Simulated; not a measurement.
# TmB2: what a guessed cell relaxes into

The task: take a trial cell of TmB2 to zero force and stress.

Program: an electronic-structure code. Level of theory: DFT PBE, scalar-relativistic, plane waves, PAW; 4f electrons in the core of a trivalent norm-conserving potential. These are calculated values, not measurements.

**1. Starting point**

It takes space group Fm-3m (No. 225, cubic). Conventional cell: a = 5.031 Å, b = 5.031 Å, c = 5.031 Å, α = 90.00°, β = 90.00°, γ = 90.00°. Tm (site symmetry m-3m) has 8 B at 2.18 Å in its first shell of neighbours. Around B (site symmetry -43m) lie 4 Tm at 2.18 Å.

Coordinates:

```xyz
3
Lattice="0.0000 2.5156 2.5156 2.5156 0.0000 2.5156 2.5156 2.5156 0.0000" Properties=species:S:1:pos:R:3 pbc="T T T"
Tm    0.0000    0.0000    0.0000
B     1.2578    1.2578    1.2578
B     3.7734    3.7734    3.7734
```

A structure generator made this guess: species swapped into a database cell of Be2C (Fm-3m, No. 225), with B on the Be sites and Tm on the C sites. Its size is a rough estimate.

**2. Probe: one point on a coarse mesh**

Input file input.yaml:

```yaml
crystal:
  lattice:
    - [0.0, 2.51557874, 2.51557874]
    - [2.51557874, 0.0, 2.51557874]
    - [2.51557874, 2.51557874, 0.0]
  atoms:
    - { symbol: Tm, position: [0.0, 0.0, 0.0] }
    - { symbol: B, position: [0.25, 0.25, 0.25] }
    - { symbol: B, position: [0.75, 0.75, 0.75] }
basis:
  ecutwfc: 690
kpoints:
  mp_grid: { grid: [6, 6, 6] }
hamiltonian:
  xc: pbe
  pseudopotentials:
    kind: paw
    paw: { Tm: "pseudopotentials/pbe/nc/lanthanide_3plus/Tm.nc.paw" }
scf:
  occupations: { method: gaussian, width: 0.1 }
  lower_state_search: "off"
output:
  forces: true
  stress: true
  eigenvalues: true
```

Started as:

```bash
$ dft run input.yaml --threads 1 --pin off --max-ram 2560MiB --backend cpu --events-out ev --progress --plain --runs-dir out
```

Output (excerpt; [...] marks lines left out):

```text
Warning: RAYON_NUM_THREADS=1 ignored (pool sized by the plan → 1); use --threads N
Tm: read from a norm-conserving record beside PAW files; such a site has no one-centre terms, and under a hybrid no exact exchange with its core (scaled_semilocal), whatever hamiltonian.pseudopotentials.frozen_core_exchange says
[...]
Pseudopotentials: kind: paw
Pseudopotential: Tm, nc, valence charge 11, recommended cutoff 680.284656 eV (normal), <dir>
Pseudopotential: B, paw, valence charge 3, recommended cutoff 420 eV (normal), B.paw
Functional definition: PBE
[...]
Crystal: 3 atoms, lattice volume = 31.838 Å³
Basis set: ecut = 690 eV, 1363 PW (Γ), exchange–correlation on 64×64×64 points (8 copies of the dense FFT grid, shifted against one another)
[...]
SCF converged after 6 iterations
Free energy (F): -1554.147626 eV
[...]
E sigma→0 (E₀):  -1554.145241 eV
Entropy (-TS):   -0.004771 eV (-1.590 meV/atom)
Fermi energy:    13.310041 eV
[...]
--- Forces (eV/Å), atoms counted from 1 ---
  atom   1  Tm    -0.00000000     0.00000000    -0.00000000
  atom   2  B      0.00000000     0.00000000     0.00000000
  atom   3  B      0.00000000     0.00000000     0.00000000
[...]
--- Stress (GPa, compression-positive) ---
       63.038839      -0.000000       0.000000
       -0.000000      63.038839      -0.000000
        0.000000      -0.000000      63.038839
  P = ⅓ Tr σ = 63.0388 GPa (630.388 kbar)
--- Band table (eV; the first three rows and the last of 16) ---
  k-point 0: bands = ["-36.2476", "-9.4407", "-9.4407", "-9.4407", "2.8864", "9.7141", "9.7141", "9.7141", "14.0347", "17.7175", "17.7175", "18.3694", "18.3694"]
[...]
```

Wall time 1 s (1 thread of Arm Neoverse V1, shared host); peak memory 0.26 GiB.

From the probe: pressure 63.0 GPa, largest force 0.00 eV/Å, gap on this mesh none (metal). A cheap, loose relaxation comes first.

(Part 1 of 3 ends here.)
